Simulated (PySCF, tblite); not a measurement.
**C₃H₆BNO₂: geometry, infrared bands and NMR shifts**

Aim: predict the infrared bands and NMR shifts of C₃H₆BNO₂ (`COCB(O)C#N`).

Computed with tblite 0.8.0 and PySCF 2.14.0, with density-fitted response routines of our own, on a single molecule in the gas phase. Atoms count from 0, in the outputs and in this text.

### 1 The molecule as given

13 atoms, charge 0, multiplicity 1; geometry from: force field or distance geometry start.

Bonds of the start (Å): C0–O1 1.40, O1–C2 1.40, C2–B3 1.60, B3–O4 1.48, B3–C5 1.54, C5–N6 1.16, C0–H7 1.13, C0–H8 1.10, C0–H9 1.11, C2–H10 1.11, C2–H11 1.10, O4–H12 0.99.

### 2 Relaxing the molecule with GFN2-xTB

Job settings and geometry (Å):

```
{"job": {"kind": "relax", "xc": "GFN2-xTB", "basis": "xTB"}, "charge": 0, "multiplicity": 1}
C      2.050000    -0.619500    -0.080200
O      0.668400    -0.853500    -0.180900
C      0.081200     0.388600     0.091900
B     -1.516900     0.303900     0.013700
O     -2.184900    -0.928200     0.495800
C     -2.240800     1.206800    -1.003300
N     -2.764800     1.889100    -1.779100
H      2.348100     0.163500    -0.838700
H      2.377600    -0.206100     0.881200
H      2.601600    -1.559900    -0.272900
H      0.382900     1.099700    -0.708500
H      0.330500     0.779000     1.091000
H     -2.137300    -1.662800    -0.172700
```

On the command line:

```
$ OMP_NUM_THREADS=1 python probes_run.py task.json out
```

One launch serves the whole session: the jobs run in the order shown.

The program printed:

```text
step      E/eV     max force
  0    -590.39879    3.292
  1    -590.68959    3.701
  2    -590.38215    6.134
  3    -590.86261    0.921
  4    -590.89416    0.804
  5    -590.92462    0.563
  6    -590.95775    0.626
  7    -590.98873    0.598
  8    -591.03649    0.917
  9    -591.08754    1.566
 10    -591.18045    1.446
 11    -591.32402    1.875
 12    -591.32692    2.482
 13    -591.43645    0.812
 14    -591.46376    0.890
 15    -591.52657    1.013
 16    -591.55536    0.597
 17    -591.59289    0.800
 18    -591.60805    1.017
 19    -591.62279    0.345
 20    -591.63539    0.339
 21    -591.65692    0.372
 22    -591.66567    0.265
 23    -591.67484    0.332
 24    -591.68226    0.242
 25    -591.68994    0.202
 26    -591.69579    0.216
 27    -591.69946    0.139
 28    -591.70161    0.466
 29    -591.70380    0.148
 30    -591.70596    0.192
 31    -591.70735    0.218
 32    -591.70845    0.141
 33    -591.70935    0.096
 34    -591.71030    0.145
 35    -591.71159    0.232
 36    -591.71339    0.252
 37    -591.71581    0.209
 38    -591.71868    0.160
 39    -591.72174    0.259
 40    -591.72530    0.392
 41    -591.72956    0.401
 42    -591.73301    0.222
 43    -591.73506    0.100
 44    -591.73664    0.158
 45    -591.73853    0.256
 46    -591.74115    0.279
 47    -591.74405    0.209
 48    -591.74656    0.226
 49    -591.74882    0.217
 50    -591.75106    0.342
 51    -591.75396    0.438
 52    -591.75785    0.418
 53    -591.76208    0.267
 54    -591.76401    0.102
 55    -591.76569    0.098
 56    -591.76738    0.303
 57    -591.76902    0.122
 58    -591.77132    0.125
 59    -591.77397    0.112
 60    -591.77568    0.157
 61    -591.77677    0.190
 62    -591.77754    0.190
 63    -591.77812    0.134
 64    -591.77860    0.079
 65    -591.77905    0.055
 66    -591.77956    0.068
 67    -591.78028    0.063
 68    -591.78126    0.172
 69    -591.78206    0.185
 70    -591.78309    0.099
 71    -591.78379    0.132
 72    -591.78434    0.154
 73    -591.78507    0.146
 74    -591.78578    0.118
 75    -591.78642    0.069
 76    -591.78702    0.065
 77    -591.78770    0.099
 78    -591.78849    0.085
 79    -591.78927    0.106
 80    -591.78999    0.088
 81    -591.79070    0.090
 82    -591.79163    0.138
 83    -591.79241    0.100
 84    -591.79280    0.037
 85    -591.79291    0.022
 86    -591.79294    0.020
 87    -591.79297    0.013
 88    -591.79299    0.010
 89    -591.79300    0.009
```

Relaxation path: (not every step is listed) (the energy doesn't fall at every step)

```csv
step,energy from step 0 (eV),largest force (eV/Å)
0,0.0000,3.2915
1,-0.2908,3.7014
2,0.0166,6.1340
3,-0.4638,0.9211
4,-0.4954,0.8042
5,-0.5258,0.5633
6,-0.5590,0.6262
7,-0.5899,0.5980
8,-0.6377,0.9168
15,-1.1278,1.0133
22,-1.2669,0.2655
29,-1.3050,0.1476
36,-1.3146,0.2517
43,-1.3363,0.1004
50,-1.3523,0.3418
57,-1.3702,0.1218
64,-1.3798,0.0787
71,-1.3850,0.1318
78,-1.3897,0.0848
84,-1.3940,0.0366
85,-1.3941,0.0223
86,-1.3942,0.0199
87,-1.3942,0.0134
88,-1.3942,0.0100
89,-1.3942,0.0094
```

Close pairs (by a distance rule), those that changed most:

```csv
bond,before (Å),after (Å),change (Å)
B3–O4,1.482,1.322,-0.160
C0–H7,1.130,1.097,-0.033
O4–H12,0.994,0.962,-0.032
O1–C2,1.401,1.423,+0.022
C0–H9,1.107,1.088,-0.019
C5–N6,1.158,1.147,-0.012
C2–H10,1.112,1.102,-0.011
C2–B3,1.602,1.606,+0.004
```

The end geometry stands in the next job.

### 3 Vibrational analysis with GFN2-xTB

Job settings and geometry (Å):

```
{"job": {"kind": "ir", "xc": "GFN2-xTB", "basis": "xTB"}, "charge": 0, "multiplicity": 1}
C      2.050065    -0.695373     0.150511
O      0.661164    -0.807452    -0.017016
C      0.018569     0.439856    -0.255333
B     -1.559026     0.174279    -0.398760
O     -2.058246    -1.044578    -0.285752
C     -2.489637     1.367430    -0.668470
N     -3.145570     2.286414    -0.868463
H      2.523940    -0.259820    -0.737577
H      2.295058    -0.073951     1.020570
H      2.430231    -1.703356     0.306312
H      0.434516     0.907397    -1.162227
H      0.234813     1.135718     0.571099
H     -1.400263    -1.726078    -0.117614
```

The program printed:

```text
mode    cm-1     km/mol
  1      73.8     10.43
  2      90.6      4.90
  3      97.6      7.31
  4     179.4      0.50
  5     225.2      8.85
  6     236.0      0.01
  7     350.1     12.33
  8     397.6      2.13
  9     479.0     13.17
 10     500.8      4.17
 11     722.8     80.20
 12     733.4     17.09
 13     835.3    121.68
 14     913.8     85.41
 15     982.6      3.28
 16    1101.9    155.16
 17    1125.0    145.17
 18    1135.1      1.24
 19    1163.2     80.89
 20    1188.8     24.79
 21    1300.6      9.12
 22    1365.7    247.24
 23    1409.7      1.68
 24    1467.2      9.38
 25    1469.7      5.80
 26    1491.0      2.65
 27    2364.3     23.95
 28    2831.7     58.04
 29    2871.6     40.35
 30    2902.3     56.58
 31    2924.8     53.49
 32    3025.7     24.50
 33    3534.3     59.42
```

The strongest bands and the atoms that carry them (share of the mass-weighted mode):

```csv
cm⁻¹,km/mol,atoms
723,80.2,H12 74 %
835,121.7,"C2 22 %, H11 19 %, H10 19 %, B3 19 %"
914,85.4,"H12 38 %, B3 21 %, C2 15 %"
1102,155.2,"O1 52 %, C0 27 %, C2 11 %"
1125,145.2,"B3 40 %, H12 22 %"
1163,80.9,"H9 25 %, C0 17 %, O1 15 %, H7 10 %"
1366,247.2,"B3 67 %, O4 26 %"
3534,59.4,H12 94 %
```

### 4 Nuclear shieldings: PBE0/pcSseg-1

Settings changed since step 3:

```diff
@@ -1,2 +1,2 @@
-{"job": {"kind": "ir", "xc": "GFN2-xTB", "basis": "xTB"}, "charge": 0, "multiplicity": 1}
+{"job": {"kind": "nmr", "xc": "PBE0", "basis": "pcSseg-1"}, "charge": 0, "multiplicity": 1}
 C      2.050065    -0.695373     0.150511
```

Method: GIAO PBE0/pcSseg-1 NMR shielding, non-relativistic, gas phase.

The program printed:

```text
coarse grid: 11304 points
cycle   1  E = -347.4029596743  dE =  8.686e-01  |g| = 7.811e-01  |ddm| = 3.110e+00
cycle   2  E = -347.1990817081  dE =  2.039e-01  |g| = 1.302e+00  |ddm| = 1.295e+00
cycle   3  E = -347.5106496864  dE = -3.116e-01  |g| = 1.794e-01  |ddm| = 8.534e-01
cycle   4  E = -347.5153026705  dE = -4.653e-03  |g| = 1.086e-01  |ddm| = 1.522e-01
cycle   5  E = -347.5177534849  dE = -2.451e-03  |g| = 1.925e-02  |ddm| = 6.620e-02
cycle   6  E = -347.5178287012  dE = -7.522e-05  |g| = 5.906e-03  |ddm| = 1.571e-02
cycle   7  E = -347.5178348118  dE = -6.111e-06  |g| = 1.954e-03  |ddm| = 5.218e-03
final grid: 110472 points
cycle   8  E = -347.5779069237  dE = -2.979e-05  |g| = 1.213e-02  |ddm| = 2.262e-02
cycle   9  E = -347.5778713201  dE =  3.560e-05  |g| = 1.866e-02  |ddm| = 1.662e-02
cycle  10  E = -347.5779337210  dE = -6.240e-05  |g| = 1.913e-03  |ddm| = 1.054e-02
cycle  11  E = -347.5779344498  dE = -7.288e-07  |g| = 7.071e-04  |ddm| = 1.409e-03
cycle  12  E = -347.5779345488  dE = -9.899e-08  |g| = 1.703e-04  |ddm| = 4.570e-04
cycle  13  E = -347.5779345547  dE = -5.915e-09  |g| = 3.729e-05  |ddm| = 1.182e-04
cycle  14  E = -347.5779345550  dE = -2.935e-10  |g| = 1.322e-05  |ddm| = 3.371e-05
converged SCF energy = -347.5779345550

GIAO shielding tensors (ppm)
atom      isotropic    diamagn.    paramagn.     s11        s22        s33       span
  0 C      123.624     244.303    -120.680     93.427     94.051    183.393     89.966
  1 O      335.334     399.137     -63.803    322.361    332.351    351.289     28.928
  2 C      114.304     254.686    -140.382     86.210     90.321    166.379     80.170
  3 B       65.088     192.257    -127.169     17.544     71.873    105.848     88.304
  4 O      136.874     383.775    -246.902    -76.534    140.231    346.924    423.459
  5 C       60.408     261.041    -200.633    -57.254    -51.886    290.365    347.618
  6 N      -92.391     336.885    -429.276   -289.281   -247.698    259.805    549.087
  7 H       28.417      29.350      -0.934     24.960     25.965     34.325      9.365
  8 H       28.397      29.654      -1.257     24.875     25.996     34.320      9.445
  9 H       27.804      28.789      -0.985     23.721     25.464     34.226     10.505
 10 H       28.336      32.410      -4.074     25.055     26.990     32.964      7.908
 11 H       28.376      32.987      -4.611     25.152     26.986     32.990      7.839
 12 H       23.887      31.784      -7.897     17.972     25.461     28.227     10.255
```

It took 31 s on 1 thread of Arm Neoverse N1, shared host; peak memory 0.7 GiB.

The references, computed at this level on geometries of the same kind, shield at (ppm): ¹H TMS 31.72, ¹³C TMS 186.9, ¹⁵N NH3 267.7, ¹⁷O H2O 336.1, ¹¹B BF3·OEt2 100.1. Their shielding less the atom's gives the shift. The references are single molecules in the gas phase, so shifts against H2O, NH3, PH3, H3PO4 or CFCl3 are not on the usual liquid scales and can be off by tens of ppm. Atoms listed in one row are averaged.

```csv
atoms,environment,σ (ppm),δ (ppm),δ scaled to CDCl3
C5,nitrile carbon,60.4,126.5,121.6
C2,sp3 CH2 bonded to B and O,114.3,72.6,69.0
C0,methyl carbon bonded to O,123.6,63.3,59.9
H12,hydrogen on an oxygen bonded to B,23.89,7.83,–
"H7, H8, H9",hydrogen on a methyl carbon bonded to O,28.21,3.51,3.42
"H10, H11",hydrogen on an sp3 CH2 bonded to B and O,28.36,3.36,3.27
O4,"oxygen bonded to B, H",136.9,199.2,–
O1,ether oxygen,335.3,0.7,–
B3,"boron bonded to 2 C, O",65.1,35.0,–
N6,nitrile nitrogen,-92.4,360.1,–
```

The scaled column applies a straight-line fit of computed shieldings to shifts measured in CDCl3 (root-mean-square error 0.16 ppm for H, 1.9 ppm for C).

Charges from the same density, by scheme (e):

```csv
atoms,Mulliken,IAO,Hirshfeld,ESP fit
C0,-0.02,-0.20,-0.04,-0.29
O1,-0.56,-0.40,-0.14,-0.24
C2,-0.18,-0.22,-0.07,-0.21
B3,0.56,0.38,0.25,0.52
O4,-0.33,-0.47,-0.21,-0.58
C5,-0.10,0.02,0.01,0.17
N6,-0.22,-0.19,-0.19,-0.38
```

Mayer bond orders: C0–O1 0.92, O1–C2 0.87, C2–B3 0.95, B3–O4 1.42, B3–C5 0.89, C5–N6 2.92.

### 5 Results

| quantity | value |
| --- | --- |
| strongest single infrared mode (GFN2-xTB) | 1366 cm⁻¹, 247 km/mol |
| zero-point energy (GFN2-xTB) | 59.3 kcal/mol |
| ¹³C shifts against TMS (PBE0/pcSseg-1) | 126.5, 72.6, 63.3 ppm |
| ¹H shifts against TMS (PBE0/pcSseg-1, means over atoms taken as alike) | 7.83, 3.51, 3.36 ppm |
| ¹⁷O shifts against H2O (PBE0/pcSseg-1) | 199.2, 0.7 ppm |
| ¹¹B shifts against BF3·OEt2 (PBE0/pcSseg-1) | 35.0 ppm |
| ¹⁵N shifts against NH3 (PBE0/pcSseg-1) | 360.1 ppm |

**Reading.** The optimisation took 89 steps and gained 1.394 eV; among the close pairs (by a distance rule), B3–O4 changed most, from 1.482 to 1.322 Å. All 33 modes are real, so the xTB geometry is a minimum. The strongest single mode, at 1366 cm⁻¹, moves mainly B3. Unscaled tight-binding wavenumbers are off by several per cent, some by more. Its intensities can rank the bands wrongly. At PBE0/pcSseg-1: Shielding is most anisotropic at N6 (span 549 ppm, paramagnetic term -429 ppm).
